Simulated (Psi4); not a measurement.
# One shape, several levels: triplet CHClFNSi

Aim: a comparison of 5 runs (U-revPBE/6-31G*, UM06-L/6-31G*, UPBE/6-31G*, UPBE0/6-31G*, UTPSS/6-31G*) of triplet CHClFNSi. 

The calculation is run with Psi4 1.11.

1 further run of the same task is left out (it didn't finish).

## 1. The structure to begin with

CHClFNSi: 6 atoms, total charge 0, spin state triplet. As SMILES of the parent species, `FC1=N[SiH]1Cl`. The coordinates come from a PBE0-D4/def2-TZVP relaxation. That shape belongs to the parent species and isn't relaxed for this state.

Bond lengths: F1–C2 1.310 Å, C2–N3 1.270 Å, C2–Si4 1.756 Å, N3–Si4 1.774 Å, Si4–Cl5 2.023 Å, Si4–H6 1.469 Å. Angles: F1–C2–N3 128.1°, F1–C2–Si4 162.2°, N3–C2–Si4 69.7°, C2–N3–Si4 68.1°, C2–Si4–N3 42.2°, C2–Si4–Cl5 123.2°, N3–Si4–Cl5 119.8°, C2–Si4–H6 125.2°, N3–Si4–H6 120.9°, Cl5–Si4–H6 109.4°.

## 2. Energy and forces at U-revPBE/6-31G(d) (spherical functions) (run 1)

Input file calc.py:

```python
import psi4

psi4.set_memory('2200 MB')
psi4.set_num_threads(1)
psi4.core.set_output_file('chclfnsi.out', False)

mol = psi4.geometry("""
0 3
F      0.29914365    -4.31103221    -1.20696808
C      0.40931468    -1.97230716    -0.40081091
N      2.34382731    -0.74020572     0.30424591
Si    -0.44200694     1.12098554     0.44370769
Cl    -0.99342902     3.91211102    -2.10987922
H     -1.53748117     1.86969503     2.88258823
units au
symmetry c1
""")

psi4.set_options({
    'reference': 'uks',
    'puream': True,
    'e_convergence': 1e-09,
    'd_convergence': 1e-08,
    'scf_type': 'pk',
    'dft_radial_points': 99,
    'dft_spherical_points': 590,
    'maxiter': 100,
})

energy_value, wavefunction = psi4.gradient("revpbe/6-31G*", molecule=mol, return_wfn=True)
psi4.oeprop(wavefunction, "MAYER_INDICES", "MULLIKEN_CHARGES", "WIBERG_LOWDIN_INDICES")
print('gradient / Eh bohr^-1')
print(energy_value.np.round(6))
print(f'energy = {wavefunction.energy():.10f} Eh')
```

Run with:

```bash
$ python calc.py
```

chclfnsi.out:

```text
[...]
  Running in c1 symmetry.
[...]
  Nuclear repulsion =  257.916144839213473
[...]
  Multiplicity = 3
[...]
  Nalpha       = 28
  Nbeta        = 26
[...]
    Number of basis functions: 80
[...]
   @UKS iter   1:  -942.01501017320197    7.16332e-01   1.21207e-02 ADIIS/DIIS
[...]
   @UKS iter  20:  -942.58358746234251   -1.02318e-12   7.38811e-09 DIIS
[...]
   @S^2 Observed:                2.005765719E+00
[...]
  @UKS Final Energy:  -942.58358746234251
   => Energetics <=
    Nuclear Repulsion Energy =            257.9161448392134730
    One-Electron Energy =               -1814.3034884906587649
    Two-Electron Energy =                 686.0045611099812959
    DFT Exchange-Correlation Energy =     -72.2008049208785536
    Empirical Dispersion Energy =           0.0000000000000000
    VV10 Nonlocal Energy =                  0.0000000000000000
    Total Energy =                       -942.5835874623425070
[...]
  -Total Gradient:
     Atom            X                  Y                   Z
    ------   -----------------  -----------------  -----------------
       1        0.021685388026     0.037015026004    -0.000577320426
       2        0.044758341674     0.067039447614     0.067415608295
       3       -0.082674662690    -0.064123282433    -0.045972165772
       4        0.009065487879    -0.027841200613    -0.027271877270
       5        0.005489344871    -0.009260064418     0.011265257742
       6        0.001678569984    -0.002859644740    -0.004872159284
[...]
```

Standard output:

```text
gradient / Eh bohr^-1
[[ 0.021685  0.037015 -0.000577]
 [ 0.044758  0.067039  0.067416]
 [-0.082675 -0.064123 -0.045972]
 [ 0.009065 -0.027841 -0.027272]
 [ 0.005489 -0.00926   0.011265]
 [ 0.001679 -0.00286  -0.004872]]
energy = -942.5835874623 Eh
```

Wall time 44 s (1 thread of Intel Xeon Platinum 8259CL at 2.50GHz (Skylake/Cascade Lake), shared host); peak memory 0.91 GiB.

## 3. A single-point energy at UM06-L/6-31G(d) (spherical functions) (run 2)

Input file job.in:

```
memory 2200 MB

molecule {
  0 3
  F      0.29914365    -4.31103221    -1.20696808
  C      0.40931468    -1.97230716    -0.40081091
  N      2.34382731    -0.74020572     0.30424591
  Si    -0.44200694     1.12098554     0.44370769
  Cl    -0.99342902     3.91211102    -2.10987922
  H     -1.53748117     1.86969503     2.88258823
  units bohr
  symmetry c1
}

set reference uks
set puream true
set e_convergence 1e-09
set d_convergence 1e-08
set scf_type pk
set dft_radial_points 99
set dft_spherical_points 590
set maxiter 100

e_tot, wfn = energy("m06-l/6-31G*", return_wfn=True)
oeprop(wfn, "WIBERG_LOWDIN_INDICES", "MAYER_INDICES", "QUADRUPOLE")
```

Run with:

```bash
$ psi4 job.in job.out -n 1
```

job.out:

```text
[...]
  Running in c1 symmetry.
[...]
  Nuclear repulsion =  257.916144839213473
[...]
  Multiplicity = 3
[...]
  Nalpha       = 28
  Nbeta        = 26
[...]
    Number of basis functions: 80
[...]
   @UKS iter   1:  -942.35885955375500    4.73367e-01   1.03800e-02 ADIIS/DIIS
[...]
   @UKS iter  18:  -942.76235134699346   -1.93268e-12   6.88022e-09 DIIS
[...]
   @S^2 Observed:                2.009337019E+00
[...]
  @UKS Final Energy:  -942.76235134699346
   => Energetics <=
    Nuclear Repulsion Energy =            257.9161448392134730
    One-Electron Energy =               -1814.5984068733530421
    Two-Electron Energy =                 686.3617160597236762
    DFT Exchange-Correlation Energy =     -72.4418053725775621
    Empirical Dispersion Energy =           0.0000000000000000
    VV10 Nonlocal Energy =                  0.0000000000000000
    Total Energy =                       -942.7623513469934551
[...]
 Multipole Moments:
 ------------------------------------------------------------------------------------
     Multipole            Electronic (a.u.)      Nuclear  (a.u.)        Total (a.u.)
 ------------------------------------------------------------------------------------
 L = 1.  Multiply by 2.5417464519 to convert [e a0] to [Debye]
 Dipole X            :         -0.1786695           -0.4624778           -0.6411473
 Dipole Y            :         -1.0179565            1.4357175            0.4177610
 Dipole Z            :         -2.3007284            2.7001277            0.3993993
 Magnitude           :                                                    0.8631998
 L = 2.  Multiply by 1.3450342976 to convert [e a0^2] to [Debye ang]
 Quadrupole XX       :        -92.7032416           61.9723350          -30.7309066
 Quadrupole XY       :        103.7029229         -102.8867605            0.8161624
[...]
```

Wall time 72 s (1 thread of Intel Xeon Platinum 8259CL at 2.50GHz (Skylake/Cascade Lake), shared host); peak memory 1.1 GiB.

Run 3 isn't shown in full; the table further down has it.

## 4. Energy and forces at UPBE0/6-31G(d) (spherical functions) (run 4)

Input file job.py:

```python
import psi4

psi4.set_memory('2200 MB')
psi4.set_num_threads(1)
psi4.core.set_output_file('psi4.out', False)

geom = psi4.geometry("""
0 3
F      0.29914365    -4.31103221    -1.20696808
C      0.40931468    -1.97230716    -0.40081091
N      2.34382731    -0.74020572     0.30424591
Si    -0.44200694     1.12098554     0.44370769
Cl    -0.99342902     3.91211102    -2.10987922
H     -1.53748117     1.86969503     2.88258823
units au
symmetry c1
""")

psi4.set_options({
    'basis': '6-31G*',
    'reference': 'uks',
    'puream': True,
    'e_convergence': 1e-09,
    'd_convergence': 1e-08,
    'scf_type': 'pk',
    'dft_radial_points': 99,
    'dft_spherical_points': 590,
    'maxiter': 100,
})

result, w = psi4.gradient('pbe0', return_wfn=True)
psi4.oeprop(w, 'QUADRUPOLE', 'MULLIKEN_CHARGES', 'WIBERG_LOWDIN_INDICES')
print('gradient / Eh bohr^-1')
print(result.np.round(6))
print(f'energy = {w.energy():.10f} Eh')
for k, v in sorted(psi4.core.scalar_variables().items()):
    print(f'{k:45s} {v:18.10f}')
```

Run with:

```bash
$ python job.py
```

psi4.out:

```text
[...]
  Running in c1 symmetry.
[...]
  Nuclear repulsion =  257.916144839213473
[...]
  Multiplicity = 3
[...]
  Nalpha       = 28
  Nbeta        = 26
[...]
    Number of basis functions: 80
[...]
   @UKS iter   1:  -942.06179087768726    3.07949e-01   8.39635e-03 DIIS/ADIIS
[...]
   @UKS iter  20:  -942.31345618392959   -3.06954e-12   7.46365e-09 DIIS
[...]
   @S^2 Observed:                2.010169870E+00
[...]
  @UKS Final Energy:  -942.31345618392959
   => Energetics <=
    Nuclear Repulsion Energy =            257.9161448392134730
    One-Electron Energy =               -1814.4118771486264450
    Two-Electron Energy =                 668.5977565077198506
    DFT Exchange-Correlation Energy =     -54.4154803822364741
    Empirical Dispersion Energy =           0.0000000000000000
    VV10 Nonlocal Energy =                  0.0000000000000000
    Total Energy =                       -942.3134561839295884
[...]
  -Total Gradient:
     Atom            X                  Y                   Z
    ------   -----------------  -----------------  -----------------
       1        0.018385232372     0.017127937806     0.006103710281
       2        0.060843769804     0.076550357271     0.037440028182
       3       -0.078667246013    -0.078104351448    -0.038001491949
       4       -0.004544521929    -0.008420314102    -0.007673661962
       5        0.001876423920    -0.005616780355     0.002551087408
       6        0.002108640097    -0.001558621793    -0.000428939555
[...]
```

On the terminal:

```text
gradient / Eh bohr^-1
[[ 0.018385  0.017128  0.006104]
 [ 0.060844  0.07655   0.03744 ]
 [-0.078667 -0.078104 -0.038001]
 [-0.004545 -0.00842  -0.007674]
 [ 0.001876 -0.005617  0.002551]
 [ 0.002109 -0.001559 -0.000429]]
energy = -942.3134561839 Eh
CURRENT ENERGY                                   -942.3134561839
CURRENT REFERENCE ENERGY                         -942.3134561839
DD SOLVATION ENERGY                                 0.0000000000
DFT FUNCTIONAL TOTAL ENERGY                      -942.3134561839
DFT TOTAL ENERGY                                 -942.3134561839
DFT VV10 ENERGY                                     0.0000000000
DFT XC ENERGY                                     -54.4154803822
GRID ELECTRONS ALPHA                               28.0000002130
GRID ELECTRONS BETA                                26.0000001494
GRID ELECTRONS TOTAL                               54.0000003624
NUCLEAR REPULSION ENERGY                          257.9161448392
ONE-ELECTRON ENERGY                             -1814.4118771486
PCM POLARIZATION ENERGY                             0.0000000000
PE ENERGY                                           0.0000000000
SCF ITERATION ENERGY                             -942.3134561839
SCF ITERATIONS                                     20.0000000000
SCF TOTAL ENERGY                                 -942.3134561839
TWO-ELECTRON ENERGY                               668.5977565077
XC GRID RADIAL POINTS                              99.0000000000
XC GRID SPHERICAL POINTS                          590.0000000000
XC GRID TOTAL POINTS                           333310.0000000000
```

Run time: 43 s. Hardware: 1 thread of Intel Xeon Platinum 8259CL at 2.50GHz (Skylake/Cascade Lake), shared host; peak memory 0.91 GiB.

## 5. A single-point energy at UTPSS/6-31G(d) (spherical functions) (run 5)

Input file input.json:

```json
{
 "schema_name": "qcschema_input",
 "schema_version": 1,
 "molecule": {
  "schema_name": "qcschema_molecule",
  "schema_version": 2,
  "symbols": ["F", "C", "N", "Si", "Cl", "H"],
  "geometry": [0.29914365, -4.31103221, -1.20696808, 0.40931468, -1.97230716, -0.40081091, 2.34382731, -0.74020572, 0.30424591, -0.44200694, 1.12098554, 0.44370769, -0.99342902, 3.91211102, -2.10987922, -1.53748117, 1.86969503, 2.88258823],
  "molecular_charge": 0,
  "molecular_multiplicity": 3,
  "fix_symmetry": "c1"
 },
 "driver": "energy",
 "model": {
  "method": "tpss",
  "basis": "6-31G*"
 },
 "keywords": {
  "reference": "uks",
  "puream": true,
  "e_convergence": 1e-09,
  "d_convergence": 1e-08,
  "scf_type": "pk",
  "dft_radial_points": 99,
  "dft_spherical_points": 590,
  "maxiter": 100,
  "scf_properties": ["DIPOLE", "WIBERG_LOWDIN_INDICES", "MAYER_INDICES"]
 }
}
```

Run with:

```bash
$ psi4 --qcschema input.json -n 1 --memory 2200MB
```

stdout:

```text
[...]
  Running in c1 symmetry.
[...]
  Nuclear repulsion =  257.916144839213473
[...]
  Multiplicity = 3
[...]
  Nalpha       = 28
  Nbeta        = 26
[...]
    Number of basis functions: 80
[...]
   @UKS iter   1:  -942.31919300116851    6.57113e-01   1.17729e-02 ADIIS/DIIS
[...]
   @UKS iter  20:  -942.85232712123036   -2.16005e-12   5.33279e-09 DIIS
[...]
   @S^2 Observed:                2.007073529E+00
[...]
  @UKS Final Energy:  -942.85232712123036
   => Energetics <=
    Nuclear Repulsion Energy =            257.9161448392134730
    One-Electron Energy =               -1814.4519195012694581
    Two-Electron Energy =                 686.1839781256612696
    DFT Exchange-Correlation Energy =     -72.5005305848357011
    Empirical Dispersion Energy =           0.0000000000000000
    VV10 Nonlocal Energy =                  0.0000000000000000
    Total Energy =                       -942.8523271212303598
[...]
 Multipole Moments:
 ------------------------------------------------------------------------------------
     Multipole            Electronic (a.u.)      Nuclear  (a.u.)        Total (a.u.)
 ------------------------------------------------------------------------------------
 L = 1.  Multiply by 2.5417464519 to convert [e a0] to [Debye]
 Dipole X            :         -0.1366254           -0.4624778           -0.5991032
 Dipole Y            :         -1.0808330            1.4357175            0.3548845
 Dipole Z            :         -2.3687197            2.7001277            0.3314080
 Magnitude           :                                                    0.7711672
[...]
```

The result, in JSON:

```text
{
 "driver": "energy",
 "model": {
  "method": "tpss",
  "basis": "6-31G*"
 },
 "success": true,
 "return_result": -942.8523271212304,
 "properties": {
  "calcinfo_nbasis": 80,
  "calcinfo_nmo": 80,
  "calcinfo_nalpha": 28,
  "calcinfo_nbeta": 26,
  "calcinfo_natom": 6,
  "nuclear_repulsion_energy": 257.9161448392135,
  "return_energy": -942.8523271212304,
  "scf_one_electron_energy": -1814.4519195012695,
  "scf_two_electron_energy": 686.1839781256613,
  "scf_xc_energy": -72.5005305848357,
  "scf_dipole_moment": [-0.5991031848167601, 0.35488446639370164, 0.33140800404202375],
  "scf_total_energy": -942.8523271212304,
  "scf_iterations": 20
 }
}
```

Run time: 1.8 min. Hardware: 1 thread of Intel Xeon Platinum 8259CL at 2.50GHz (Skylake/Cascade Lake), shared host; peak memory 1.1 GiB.

## 6. The series

| run | level | task | energy (Eh) | dipole moment (D) | HOMO energy (eV) | ⟨S²⟩ | wall time |
| --- | --- | --- | --- | --- | --- | --- | --- |
| 1 | U-revPBE/6-31G* (spherical functions) | gradient | -942.583587 | 1.61 | -1.91 | 2.006 | 44 s |
| 2 | UM06-L/6-31G* (spherical functions) | energy | -942.762351 | 2.19 | -1.95 | 2.009 | 72 s |
| 3 | UPBE/6-31G* (spherical functions) | energy | -942.248351 | 1.65 | -1.95 | 2.005 | 37 s |
| 4 | UPBE0/6-31G* (spherical functions) | gradient | -942.313456 | 2.30 | -3.24 | 2.010 | 43 s |
| 5 | UTPSS/6-31G* (spherical functions) | energy | -942.852327 | 1.96 | -1.97 | 2.007 | 1.8 min |

## 7. Summary of results

| quantity | value |
| --- | --- |
| run 5: total energy | -942.85233 Eh |
| run 5: dipole moment | 1.96 D |
| run 5: HOMO energy (highest over α and β) | -1.97 eV |
| run 5: ⟨S²⟩ | 2.007 |

In words: The dipole moment (its size) runs from 1.61 D (U-revPBE/6-31G*) to 2.30 D (UPBE0/6-31G*). Totals of different functionals can't be ranked against each other. All runs together took 5 min, the longest 1.8 min.
